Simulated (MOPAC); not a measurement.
# CH7GaO (SMILES C[OH+][GaH3-]): MNDO

What is the vertical ionisation energy of CH7GaO at MNDO? 

Program for the calculation: MOPAC 23.2.5.

5 further runs of the same task are left out: 1 that didn't finish, 4 set aside as unsound or not needed.

**1. Starting point**

CH7GaO has 10 atoms, charge 0, and is taken as a singlet. As SMILES, `C[OH+][GaH3-]`. The shape was relaxed beforehand at MNDO.

Bond lengths: C1–O2 1.405 Å, O2–Ga3 2.038 Å, C1–H4 1.118 Å, C1–H5 1.118 Å, C1–H6 1.117 Å, O2–H7 0.948 Å, Ga3–H8 1.563 Å, Ga3–H9 1.561 Å, Ga3–H10 1.560 Å. Some angles: C1–O2–Ga3 109.9°, C1–O2–H7 113.5°, Ga3–O2–H7 115.9°, O2–C1–H4 110.8°, O2–C1–H5 111.6°, O2–C1–H6 107.9°, O2–Ga3–H8 98.9°, O2–Ga3–H9 101.1°, O2–Ga3–H10 97.7°, H4–C1–H5 108.3°.

**2. Vibrational wavenumbers at MNDO**

Contents of job.mop:

```
force thermo(200,600,200) singlet mndo aux(precision=6) threads=1
frequencies of CH7GaO
C[OH+][GaH3-]
C     -0.980050 +1     0.594288 +1    -0.589254 +1
O      0.384370 +1     0.272382 +1    -0.675027 +1
Ga     0.993023 +1    -0.633688 +1     1.046220 +1
H     -1.276835 +1     1.288241 +1    -1.413670 +1
H     -1.622682 +1    -0.319114 +1    -0.649791 +1
H     -1.152001 +1     1.102051 +1     0.390519 +1
H      0.618349 +1    -0.169195 +1    -1.480620 +1
H     -0.049961 +1    -1.797257 +1     1.089220 +1
H      0.835646 +1     0.532574 +1     2.071735 +1
H      2.433229 +1    -1.013634 +1     0.583118 +1
```

The run is started by

```console
$ mopac job.mop
```

job.out:

```text
MOPAC v23.2.5
MNDO CALCULATION RESULTS
[...]
           Empirical Formula: C H7 O Ga  =    10 atoms
      MOLECULAR POINT GROUP   :   C1
[...]
 DIPOLE           X         Y         Z       TOTAL
 POINT-CHG.    -2.076    -2.962     0.331     3.632
 HYBRID        -0.207    -0.729     0.557     0.941
 SUM           -2.283    -3.690     0.889     4.430
          GRADIENT NORM =   0.05634
[...]
          ZERO POINT ENERGY      46.248 KCAL/MOL
[...]
 FREQUENCY            58.02         C  1 -- H  6         +17.5% (652.6%)     29.3%
[...]
 FREQUENCY           134.90         C  1 -- H  5         +24.1% (473.8%)     18.7%
[...]
 FREQUENCY          3215.44         C  1 -- H  5         +61.5% ( 81.0%)     98.9%
[...]
 FREQUENCY          3229.91         C  1 -- H  6         +54.3% ( 76.1%)     99.1%
[...]
 FREQUENCY          3289.05         C  1 -- H  6         +43.7% ( 64.3%)     97.3%
[...]
 FREQUENCY          3981.89         O  2 -- H  7         +99.1% (100.0%)    100.0%
[...]
   TEMP. (K)   PARTITION FUNCTION   H.O.F.    ENTHALPY  HEAT CAPACITY ENTROPY
                                   KCAL/MOL   CAL/MOLE    CAL/K/MOL  CAL/K/MOL
 298.00  VIB.     0.2648D+02                  2132.1253    14.2025    13.6660
         ROT.     0.5207D+05                   888.2803     2.9808    24.5624
         INT.     0.1379D+07                  3020.4056    17.1833    38.2283
         TRA.     0.1037D+28                  1480.4672     4.9680    39.8555
         TOT.                       13.136    4500.8728    22.1513    78.0839
 200.00  VIB.     0.8075D+01                   968.1296     9.5147     8.9915
         ROT.     0.2863D+05                   596.1613     2.9808    23.3737
[...]
           FORCE CONSTANT IN CARTESIAN COORDINATES (Millidynes/A)
    ATOM   CHEMICAL       X               Y               Z
   NUMBER   SYMBOL  FORCE CONSTANT  FORCE CONSTANT  FORCE CONSTANT
      1       C       10.809927        9.071813        9.104477
      2       O       11.026007        6.883602        5.391263
      3      Ga        2.711035        3.274738        2.660985
      4       H        1.644264        4.960287        0.899682
      5       H        1.682518        1.104911        4.681962
      6       H        1.496351        2.759361        3.274036
      7       H        2.442719        3.519687        4.133147
      8       H        0.443081        0.344929        0.892126
      9       H        0.297362        0.311708        1.047330
     10       H        1.236586        0.216146        0.209104
[...]
 * JOB ENDED NORMALLY *
[...]
```

Run time: 0.12 s. Hardware: 1 thread of Arm Neoverse V1, shared host.

**3. The doublet cation: a single-point energy at MNDO**

Contents of run.mop:

```
MNDO DOUBLET CHARGE=1 DISP 1SCF AUX(PRECISION=9) THREADS=1


C     -0.980050 +1     0.594288 +1    -0.589254 +1
O      0.384370 +1     0.272382 +1    -0.675027 +1
Ga     0.993023 +1    -0.633688 +1     1.046220 +1
H     -1.276835 +1     1.288241 +1    -1.413670 +1
H     -1.622682 +1    -0.319114 +1    -0.649791 +1
H     -1.152001 +1     1.102051 +1     0.390519 +1
H      0.618349 +1    -0.169195 +1    -1.480620 +1
H     -0.049961 +1    -1.797257 +1     1.089220 +1
H      0.835646 +1     0.532574 +1     2.071735 +1
H      2.433229 +1    -1.013634 +1     0.583118 +1
```

The run is started by

```console
$ mopac run.mop
```

run.out:

```text
MOPAC v23.2.5
MNDO CALCULATION RESULTS
[...]
           Empirical Formula: C H7 O Ga  =    10 atoms
      MOLECULAR POINT GROUP   :   C1
[...]
     SCF FIELD WAS ACHIEVED
[...]
                              SUM =        244.43226 KCAL/MOL = FINAL HEAT OF FORMATION
          TOTAL ENERGY            =       -596.15002 EV
          ELECTRONIC ENERGY       =      -1638.44000 EV
          CORE-CORE REPULSION     =       1042.28998 EV
          COSMO AREA              =        106.45 SQUARE ANGSTROMS
          COSMO VOLUME            =         90.67 CUBIC ANGSTROMS
          IONIZATION POTENTIAL    =         16.940103 EV
          ALPHA SOMO LUMO (EV)    =        -16.968 -6.453
          BETA  SOMO LUMO (EV)    =        -16.940 -9.193
          NO. OF ALPHA ELECTRONS  =         10
          NO. OF BETA  ELECTRONS  =          9
          MOLECULAR WEIGHT        =        104.8007         POINT GROUP:  C1
[...]
                             CARTESIAN COORDINATES
   1    C       -0.980050000     0.594288000    -0.589254000
   2    O        0.384370000     0.272382000    -0.675027000
   3   Ga        0.993023000    -0.633688000     1.046220000
   4    H       -1.276835000     1.288241000    -1.413670000
   5    H       -1.622682000    -0.319114000    -0.649791000
   6    H       -1.152001000     1.102051000     0.390519000
   7    H        0.618349000    -0.169195000    -1.480620000
   8    H       -0.049961000    -1.797257000     1.089220000
   9    H        0.835646000     0.532574000     2.071735000
  10    H        2.433229000    -1.013634000     0.583118000
           Empirical Formula: C H7 O Ga  =    10 atoms
[...]
              NET ATOMIC CHARGES AND DIPOLE CONTRIBUTIONS
  ATOM NO.   TYPE          CHARGE      No. of ELECS.   s-Pop       p-Pop
    1          C           0.165278        3.8347     1.23129     2.60343
    2          O          -0.316045        6.3160     1.74848     4.56756
    3         Ga           0.619578        2.3804     0.95927     1.42115
    4          H           0.054855        0.9451     0.94515
    5          H           0.027121        0.9729     0.97288
    6          H           0.053339        0.9467     0.94666
    7          H           0.250368        0.7496     0.74963
    8          H          -0.011425        1.0114     1.01142
    9          H           0.001009        0.9990     0.99899
   10          H           0.155922        0.8441     0.84408
 DIPOLE           X         Y         Z       TOTAL
 POINT-CHG.     0.417    -0.593    -0.632     0.962
 HYBRID         0.566    -0.252    -1.241     1.387
 SUM            0.984    -0.845    -1.873     2.278
[...]
                    (S**2)  =    0.779739
[...]
 * JOB ENDED NORMALLY *
[...]
```

Wall time 0.04 s (1 thread of Arm Neoverse V1, shared host).

**4. Summary of results**

At MNDO:

| quantity | value |
| --- | --- |
| run 2, MNDO: heat of formation | 13.1 kcal/mol |
| run 2, MNDO: lowest harmonic wavenumber | 58 cm⁻¹ |
| run 2, MNDO: highest harmonic wavenumber | 3982 cm⁻¹ |
| run 2, MNDO: zero-point energy | 193.5 kJ/mol |
| doublet cation: total energy | -21.90811 Eh |
| doublet cation: HOMO energy (over α and β) | -16.94 eV |
| doublet cation: LUMO energy (over α and β) | -9.19 eV |
| doublet cation: heat of formation | 244.4 kcal/mol |
| doublet cation: ⟨S²⟩ | 0.780 |
| vertical ionisation energy (to the doublet cation) | 10.030 eV |

Removing an electron at fixed nuclei costs 10.03 eV (968 kJ/mol). All 24 modes (run 2, MNDO) are real, so the shape is a minimum at this level.
